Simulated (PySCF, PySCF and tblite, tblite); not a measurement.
# C14H10F2O2S: conformers and averaged spectra, part 3 of 4

PySCF and tblite. Atoms count from 0. The steps go on from the part before.

### 11 The ensemble: properties at B97-2/6-31G*

Job settings and geometry (Å):

```
{"job": {"study": "conf", "smiles": "Cc1ccc(-c2sc(-c3ccc(C)o3)c(F)c2F)o1", "search": {"seed": 474, "n_embed": 90, "ff_keep": 18, "window": 3.0, "nmax": 6, "temps": [150, 200, 250, 298.15, 400], "t_ref": 298.15, "order": 0.002}, "level": {"nmr": {"xc": "B97-2", "basis": "6-31G*"}, "sp": {"xc": "PBE0", "basis": "def2-SVP"}}, "kind": "conf"}, "charge": 0, "multiplicity": 1}
C     -4.888687     1.884065    -1.416517
C     -4.289004     0.758715    -0.655958
C     -4.857335    -0.274997     0.035245
C     -3.797111    -1.043202     0.558905
C     -2.640858    -0.421536     0.148386
C     -1.267134    -0.740157     0.367381
S      0.003955     0.243207    -0.290653
C      1.239742    -0.769426     0.389860
C      2.624122    -0.480320     0.198917
C      3.758494    -1.123079     0.637036
C      4.845002    -0.375442     0.138039
C      4.312597     0.667681    -0.567485
C      4.950675     1.780786    -1.314668
O      2.965986     0.608251    -0.533340
C      0.670436    -1.810159     1.087040
F      1.385885    -2.752715     1.719001
C     -0.734884    -1.793481     1.074895
F     -1.483380    -2.718322     1.694670
O     -2.944899     0.674161    -0.589944
H     -4.563032     1.854598    -2.455628
H     -4.571808     2.837462    -0.995407
H     -5.971519     1.817835    -1.378354
H     -5.904255    -0.464601     0.154745
H     -3.867378    -1.929354     1.154339
H      3.798057    -2.009713     1.234546
H      5.885033    -0.583756     0.283635
H      4.643755     2.740166    -0.899837
H      4.646717     1.758031    -2.360499
H      6.030919     1.693254    -1.253408
```

Log:

```text
conformer  sym    E(xTB)   E(DFT)   G(298.15 K)  weight  dipole/D
    1     C2v     0.000    0.000    0.000   0.9136    2.396
    2     Cs      0.876    1.931    1.410   0.0846    2.282
    3     C2v     1.763    3.905    3.689   0.0018    2.144

mean shielding (ppm) by class
class atoms           150 K      200 K      250 K   298.15 K      400 K
  0 C  0,12         179.646    179.645    179.642    179.639    179.632
  1 C  1,11           54.12     54.106     54.081     54.047     53.962
  2 C  2,10          89.592     89.602     89.622     89.647     89.712
  3 C  3,9           90.172     90.192      90.23     90.281      90.41
  4 C  4,8           58.269     58.264     58.255     58.243     58.212
  5 C  5,7           86.531     86.531     86.532     86.532     86.534
  6 S  6            466.233    466.277    466.364    466.479    466.771
  7 O  13,18         82.128     82.091     82.019     81.924     81.683
  8 C  14,16          61.17     61.158     61.134     61.102     61.022
  9 F  15,17        332.979    332.951    332.897    332.825    332.645
 10 H  19,20,21      30.236     30.236     30.236     30.235     30.235
 11 H  22,25         26.478     26.478      26.48     26.481     26.485
 12 H  23,24         25.949     25.951     25.955     25.961     25.975
```

Wall time 19 min (1 thread of Intel Xeon Platinum 8259CL at 2.50GHz, shared host). This counts the runs that the step sums up.

The search (ETKDG, MMFF94s, GFN2-xTB) embedded 90 structures, kept 3 distinct ones after the force field and 3 after xTB; 3 were carried on (window 3.0 kcal/mol at the search's own energies). Energies: PBE0/def2-SVP with D3(BJ).

Conformer by conformer (298 K):

| no. | group | mirror pair | ΔE xTB | ΔE DFT | ΔG | weight (%) | μ (D) | O18–C4–C5–S6 (°) | S6–C7–C8–O13 (°) | A, B, C (GHz) |
| --- | --- | --- | --- | --- | --- | --- | --- | --- | --- | --- |
| 1 | C2v | no | 0.00 | 0.00 | 0.00 | 91.4 | 2.40 | 0 | 0 | 0.68, 0.18, 0.14 |
| 2 | Cs | no | 0.88 | 1.93 | 1.41 | 8.5 | 2.28 | -180 | 0 | 0.88, 0.17, 0.14 |
| 3 | C2v | no | 1.76 | 3.90 | 3.69 | 0.2 | 2.14 | 180 | -180 | 1.08, 0.16, 0.14 |

Energies in kcal/mol. ΔG holds xTB vibrations and rotation, symmetry numbers and mirror pairs.

Weights (%) by temperature:

| no. | 150 K | 200 K | 250 K | 298 K | 400 K |
| --- | --- | --- | --- | --- | --- |
| 1 | 99.6 | 98.1 | 95.2 | 91.4 | 82.2 |
| 2 | 0.4 | 1.9 | 4.8 | 8.5 | 17.0 |
| 3 | 0.0 | 0.0 | 0.1 | 0.2 | 0.8 |

Other ways of weighting, at the same temperature:

| scheme | 1 | 2 | 3 | mean μ (D) |
| --- | --- | --- | --- | --- |
| DFT free energy | 91 | 8 | 0 | 2.39 |
| DFT energy, symmetry counted | 93 | 7 | 0 | 2.39 |
| DFT energy alone | 96 | 4 | 0 | 2.39 |
| xTB energy, symmetry counted | 66 | 30 | 3 | 2.35 |
| xTB free energy | 62 | 34 | 5 | 2.35 |
| lowest conformer only | 100 | 0 | 0 | 2.40 |
| equal weights | 33 | 33 | 33 | 2.27 |
| conformers found from three starts alone | 0 | 100 | 0 | 2.28 |

Shifts against references run at the same level (17O H2O 323.6, 13C TMS 195.5, 19F CFCl3 192.8, 1H TMS 32.53 ppm of shielding), by class of atoms, at 298 K:

| atoms | environment | no. 1 | no. 2 | no. 3 | average |
| --- | --- | --- | --- | --- | --- |
| C1, C11 | substituted aromatic carbon next to the ring oxygen | 141.3 | 142.2 | 143.2 | 141.4 |
| C4, C8 | substituted aromatic carbon next to the ring oxygen | 137.2 | 137.5 | 137.8 | 137.2 |
| C14, C16 | aromatic carbon bearing fluorine | 134.3 | 135.1 | 135.9 | 134.4 |
| C5, C7 | substituted aromatic carbon next to the ring sulfur | 108.9 | 108.9 | 108.9 | 108.9 |
| C2, C10 | aromatic CH | 105.9 | 105.2 | 104.4 | 105.8 |
| C3, C9 | aromatic CH | 105.3 | 104.0 | 102.4 | 105.2 |
| C0, C12 | methyl carbon on an aromatic ring | 15.8 | 15.9 | 16.0 | 15.8 |
| H23, H24 | hydrogen on an aromatic CH | 6.58 | 6.44 | 6.23 | 6.57 |
| H22, H25 | hydrogen on an aromatic CH | 6.05 | 6.01 | 5.96 | 6.05 |
| H19, H20, H21 and 3 more | hydrogen on a methyl carbon on an aromatic ring | 2.29 | 2.30 | 2.31 | 2.30 |
| S6 | aromatic ring sulfur | 466 (σ) | 469 (σ) | 473 (σ) | 466 (σ) |
| O13, O18 | aromatic ring oxygen | 241.5 | 243.9 | 246.9 | 241.7 |
| F15, F17 | aryl fluorine | -140.2 | -138.4 | -136.6 | -140.0 |

Effective distances for nuclear Overhauser effects, ⟨r⁻⁶⟩^(−1/6) over all pairs of two classes (Å): H22···H23 3.03; H19···H22 3.54.

### 12 Shieldings, conformer 1: CAM-B3LYP/6-31G*

Job settings and geometry (Å):

```
{"job": {"xc": "CAM-B3LYP", "basis": "6-31G*", "scf": {"damp": 0.3}, "kind": "nmr", "pop": false}, "charge": 0, "multiplicity": 1}
C     -4.935472     1.874865    -1.408747
C     -4.329722     0.745818    -0.650163
C     -4.878270    -0.291811     0.049931
C     -3.796156    -1.049471     0.559767
C     -2.650514    -0.419110     0.134066
C     -1.266337    -0.719770     0.341699
S      0.003231     0.266280    -0.314690
C      1.238825    -0.740159     0.374637
C      2.632933    -0.467608     0.196793
C      3.755740    -1.126377     0.639927
C      4.864193    -0.394893     0.148922
C      4.352669     0.657054    -0.557800
C      4.998714     1.770244    -1.306517
O      3.000865     0.619779    -0.533189
C      0.670593    -1.779142     1.072096
F      1.386811    -2.708162     1.706338
C     -0.733738    -1.767747     1.053607
F     -1.481355    -2.685740     1.667348
O     -2.979855     0.675213    -0.603903
H     -4.611552     1.846224    -2.450602
H     -4.617804     2.828423    -0.983118
H     -6.021485     1.811057    -1.370505
H     -5.927310    -0.493091     0.187545
H     -3.851220    -1.940658     1.160972
H      3.779113    -2.019876     1.239755
H      5.905602    -0.623066     0.301670
H      4.693224     2.731990    -0.890641
H      4.696338     1.745038    -2.354959
H      6.082032     1.682650    -1.245298
```

Log:

```text
damping 0.30 in the first 6 cycles
final grid: 268008 points
cycle   1  E = -1287.1664123835  dE =  4.758e+00  |g| = 9.388e-01  |ddm| = 6.089e+00
cycle   2  E = -1287.2845711393  dE = -1.182e-01  |g| = 5.902e-01  |ddm| = 1.248e+00
cycle   3  E = -1287.3236297408  dE = -3.906e-02  |g| = 3.903e-01  |ddm| = 8.464e-01
cycle   4  E = -1287.3398767054  dE = -1.625e-02  |g| = 2.675e-01  |ddm| = 5.647e-01
cycle   5  E = -1287.3470867400  dE = -7.210e-03  |g| = 1.828e-01  |ddm| = 3.975e-01
cycle   6  E = -1287.3403951624  dE =  6.692e-03  |g| = 2.623e-01  |ddm| = 3.904e-01
cycle   7  E = -1287.3269504977  dE =  1.344e-02  |g| = 3.706e-01  |ddm| = 5.572e-01
cycle   8  E = -1287.3534952712  dE = -2.654e-02  |g| = 1.245e-02  |ddm| = 3.266e-01
cycle   9  E = -1287.3535311233  dE = -3.585e-05  |g| = 2.292e-03  |ddm| = 1.389e-02
cycle  10  E = -1287.3535323321  dE = -1.209e-06  |g| = 9.568e-04  |ddm| = 2.801e-03
cycle  11  E = -1287.3535325441  dE = -2.120e-07  |g| = 1.601e-04  |ddm| = 9.021e-04
cycle  12  E = -1287.3535325647  dE = -2.063e-08  |g| = 6.012e-05  |ddm| = 4.203e-04
cycle  13  E = -1287.3535325669  dE = -2.132e-09  |g| = 2.860e-05  |ddm| = 1.545e-04
cycle  14  E = -1287.3535325672  dE = -2.915e-10  |g| = 6.489e-06  |ddm| = 4.383e-05
converged SCF energy = -1287.3535325672

GIAO shielding tensors (ppm)
atom      isotropic    diamagn.    paramagn.     s11        s22        s33       span
  0 C      180.083     249.513     -69.429    171.393    172.169    196.688     25.295
  1 C       49.233     247.766    -198.533    -21.100     58.346    110.454    131.554
  2 C       86.999     262.638    -175.639     13.377     87.602    160.018    146.641
  3 C       85.952     268.829    -182.877     19.250     72.391    166.213    146.963
  4 C       54.183     246.322    -192.139     -8.619     59.213    111.955    120.574
  5 C       80.558     275.895    -195.337     26.676     60.669    154.329    127.653
  6 S      457.081    1068.932    -611.851    318.271    513.347    539.625    221.354
  7 C       80.556     275.869    -195.313     26.662     60.650    154.358    127.696
  8 C       54.177     246.331    -192.154     -8.619     59.207    111.942    120.561
  9 C       85.930     268.817    -182.887     19.209     72.372    166.208    146.999
 10 C       86.989     262.634    -175.645     13.348     87.604    160.015    146.667
 11 C       49.229     247.761    -198.532    -21.111     58.353    110.445    131.556
 12 C      180.081     249.504     -69.424    171.385    172.170    196.687     25.301
 13 O       79.395     406.275    -326.880    -17.100     15.341    239.944    257.044
 14 C       57.723     257.402    -199.679     19.267     60.513     93.390     74.122
 15 F      343.413     472.045    -128.632    259.224    324.763    446.252    187.029
 16 C       57.732     257.401    -199.669     19.279     60.515     93.401     74.122
 17 F      343.444     472.019    -128.576    259.212    324.798    446.321    187.109
 18 O       79.361     406.283    -326.922    -17.059     15.295    239.848    256.907
 19 H       30.067      29.704       0.362     25.671     28.940     35.589      9.918
 20 H       30.064      30.031       0.033     25.682     28.917     35.594      9.912
 21 H       30.306      23.745       6.561     25.429     29.733     35.756     10.327
 22 H       26.269      25.595       0.674     23.489     27.040     28.277      4.788
 23 H       25.704      34.146      -8.442     21.356     25.942     29.814      8.458
 24 H       25.702      34.149      -8.447     21.350     25.937     29.819      8.470
 25 H       26.269      25.606       0.663     23.489     27.039     28.278      4.789
 26 H       30.066      30.011       0.056     25.677     28.928     35.593      9.916
 27 H       30.065      29.714       0.351     25.678     28.924     35.594      9.916
 28 H       30.305      23.751       6.554     25.427     29.735     35.753     10.326
```

Run time: 4.6 min. Hardware: 1 thread of Intel Xeon Platinum 8259CL at 2.50GHz, shared host; peak memory 2 GiB.

Key values: HOMO -6.09 eV, LUMO -0.28 eV; dipole 1.81 D.

### 13 Single-point energy, conformer 1: BP86/pcseg-1

Changed since step 12:

```diff
@@ -1,2 +1,2 @@
-{"job": {"xc": "CAM-B3LYP", "basis": "6-31G*", "scf": {"damp": 0.3}, "kind": "nmr", "pop": false}, "charge": 0, "multiplicity": 1}
+{"job": {"xc": "BP86", "basis": "pcseg-1", "kind": "sp"}, "charge": 0, "multiplicity": 1}
 C     -4.935472     1.874865    -1.408747
```

Log:

```text
coarse grid: 27376 points
cycle   1  E = -1287.2720152181  dE =  3.422e+00  |g| = 8.751e-01  |ddm| = 6.834e+00
cycle   2  E = -1286.9418158811  dE =  3.302e-01  |g| = 1.484e+00  |ddm| = 2.502e+00
cycle   3  E = -1287.4217663770  dE = -4.800e-01  |g| = 3.037e-01  |ddm| = 1.877e+00
cycle   4  E = -1287.4438891291  dE = -2.212e-02  |g| = 1.152e-01  |ddm| = 5.542e-01
cycle   5  E = -1287.4470968040  dE = -3.208e-03  |g| = 4.282e-02  |ddm| = 1.952e-01
cycle   6  E = -1287.4475428651  dE = -4.461e-04  |g| = 1.447e-02  |ddm| = 6.564e-02
cycle   7  E = -1287.4475880419  dE = -4.518e-05  |g| = 6.554e-03  |ddm| = 2.335e-02
cycle   8  E = -1287.4475965551  dE = -8.513e-06  |g| = 2.068e-03  |ddm| = 7.589e-03
final grid: 268008 points
cycle   9  E = -1287.6533263316  dE = -5.786e-05  |g| = 1.496e-02  |ddm| = 8.849e-02
cycle  10  E = -1287.6530783305  dE =  2.480e-04  |g| = 3.705e-02  |ddm| = 4.516e-02
cycle  11  E = -1287.6533665890  dE = -2.883e-04  |g| = 4.365e-03  |ddm| = 3.766e-02
cycle  12  E = -1287.6533723526  dE = -5.764e-06  |g| = 8.777e-04  |ddm| = 6.204e-03
cycle  13  E = -1287.6533723639  dE = -1.126e-08  |g| = 2.549e-04  |ddm| = 1.208e-03
cycle  14  E = -1287.6533723791  dE = -1.523e-08  |g| = 1.025e-04  |ddm| = 4.929e-04
cycle  15  E = -1287.6533723818  dE = -2.705e-09  |g| = 4.125e-05  |ddm| = 2.002e-04
cycle  16  E = -1287.6533723823  dE = -4.929e-10  |g| = 9.722e-06  |ddm| = 6.886e-05
converged SCF energy = -1287.6533723823
```

Wall time 2.6 min (1 thread of Intel Xeon Platinum 8259CL at 2.50GHz, shared host); peak memory 0.82 GiB.

This run: HOMO -4.66 eV, LUMO -2.34 eV; dipole 2.25 D.

### 14 Shieldings, conformer 2: CAM-B3LYP/6-31G*

Job settings and geometry (Å):

```
{"job": {"xc": "CAM-B3LYP", "basis": "6-31G*", "scf": {"damp": 0.3}, "kind": "nmr", "pop": false}, "charge": 0, "multiplicity": 1}
C     -6.030339    -0.168073     0.206221
C     -4.667294     0.233599     0.650670
C     -4.229220     1.048755     1.657082
C     -2.814940     1.044550     1.587096
C     -2.482675     0.221864     0.536092
C     -1.211475    -0.161241    -0.003952
S      0.261715     0.444580     0.690262
C      1.242286    -0.426056    -0.448705
C      2.671958    -0.359603    -0.429612
C      3.624976    -0.955466    -1.221745
C      4.878885    -0.519423    -0.729241
C      4.615033     0.309205     0.324935
C      5.500423     1.072907     1.246869
O      3.279340     0.411149     0.512756
C      0.444571    -1.139416    -1.309090
F      0.932949    -1.901215    -2.288701
C     -0.932571    -0.993315    -1.062667
F     -1.858162    -1.606327    -1.790840
O     -3.615059    -0.269208    -0.030457
H     -6.141213    -1.252178     0.265627
H     -6.190784     0.130419    -0.831222
H     -6.783769     0.303477     0.834651
H     -4.838695     1.587258     2.363089
H     -2.130076     1.576701     2.225688
H      3.445492    -1.619879    -2.049360
H      5.849641    -0.788044    -1.110474
H      5.282948     2.140438     1.180572
H      6.544212     0.904322     0.988043
H      5.331935     0.758171     2.278314
```

Log:

```text
damping 0.30 in the first 6 cycles
final grid: 268008 points
cycle   1  E = -1287.1615681539  dE =  4.766e+00  |g| = 9.443e-01  |ddm| = 6.058e+00
cycle   2  E = -1287.2818332276  dE = -1.203e-01  |g| = 5.910e-01  |ddm| = 1.256e+00
cycle   3  E = -1287.3212222300  dE = -3.939e-02  |g| = 3.867e-01  |ddm| = 8.458e-01
cycle   4  E = -1287.3373949281  dE = -1.617e-02  |g| = 2.611e-01  |ddm| = 5.550e-01
cycle   5  E = -1287.3444188174  dE = -7.024e-03  |g| = 1.750e-01  |ddm| = 3.855e-01
cycle   6  E = -1287.3387855868  dE =  5.633e-03  |g| = 2.471e-01  |ddm| = 3.707e-01
cycle   7  E = -1287.3280030467  dE =  1.078e-02  |g| = 3.422e-01  |ddm| = 5.203e-01
cycle   8  E = -1287.3502222181  dE = -2.222e-02  |g| = 8.949e-03  |ddm| = 3.019e-01
cycle   9  E = -1287.3502397857  dE = -1.757e-05  |g| = 2.243e-03  |ddm| = 9.992e-03
cycle  10  E = -1287.3502409531  dE = -1.167e-06  |g| = 8.295e-04  |ddm| = 2.674e-03
cycle  11  E = -1287.3502411215  dE = -1.684e-07  |g| = 1.660e-04  |ddm| = 8.582e-04
cycle  12  E = -1287.3502411406  dE = -1.913e-08  |g| = 7.904e-05  |ddm| = 4.102e-04
cycle  13  E = -1287.3502411433  dE = -2.663e-09  |g| = 3.457e-05  |ddm| = 1.587e-04
cycle  14  E = -1287.3502411437  dE = -4.220e-10  |g| = 9.785e-06  |ddm| = 5.912e-05
converged SCF energy = -1287.3502411437

GIAO shielding tensors (ppm)
atom      isotropic    diamagn.    paramagn.     s11        s22        s33       span
  0 C      179.947     247.788     -67.841    171.229    172.025    196.587     25.358
  1 C       47.846     249.645    -201.799    -23.686     58.240    108.983    132.669
  2 C       88.313     259.580    -171.267     15.421     87.775    161.743    146.323
  3 C       89.538     270.788    -181.249     20.486     82.969    165.160    144.674
  4 C       53.371     250.790    -197.419     -9.999     59.780    110.331    120.330
  5 C       80.176     275.134    -194.958     24.927     62.270    153.331    128.404
  6 S      459.239    1069.292    -610.053    318.828    499.209    559.680    240.852
  7 C       81.298     276.267    -194.969     24.845     65.956    153.094    128.250
  8 C       54.293     247.008    -192.715     -8.477     59.211    112.146    120.623
  9 C       85.658     269.517    -183.858     18.630     72.026    166.320    147.690
 10 C       86.965     262.082    -175.117     13.395     87.430    160.071    146.676
 11 C       49.119     247.885    -198.766    -21.185     58.128    110.413    131.598
 12 C      180.092     248.885     -68.793    171.435    172.116    196.727     25.292
 13 O       79.299     405.503    -326.204    -16.835     15.652    239.080    255.915
 14 C       57.502     257.582    -200.080     17.956     61.228     93.321     75.365
 15 F      342.249     473.754    -131.505    257.551    324.075    445.121    187.570
 16 C       56.761     257.896    -201.136     17.339     59.036     93.908     76.569
 17 F      342.395     471.565    -129.170    254.450    319.348    453.389    198.939
 18 O       73.215     402.064    -328.849    -38.467      6.167    251.944    290.411
 19 H       30.037      27.479       2.559     25.674     28.847     35.591      9.917
 20 H       30.037      27.737       2.300     25.675     28.846     35.591      9.916
 21 H       30.314      23.171       7.143     25.482     29.783     35.676     10.194
 22 H       26.355      26.620      -0.265     23.513     27.314     28.239      4.725
 23 H       26.042      37.686     -11.644     21.868     26.211     30.046      8.178
 24 H       25.698      35.148      -9.450     21.410     25.871     29.813      8.403
 25 H       26.268      25.559       0.708     23.498     27.048     28.257      4.759
 26 H       30.070      29.366       0.704     25.670     28.933     35.607      9.938
 27 H       30.303      23.244       7.059     25.435     29.717     35.756     10.321
 28 H       30.070      29.109       0.961     25.670     28.933     35.607      9.937
```

It took 4.8 min on 1 thread of Intel Xeon Platinum 8259CL at 2.50GHz, shared host; peak memory 2.2 GiB.

In short: HOMO -6.11 eV, LUMO -0.30 eV; dipole 1.90 D.

(Continued in part 4 of 4.)
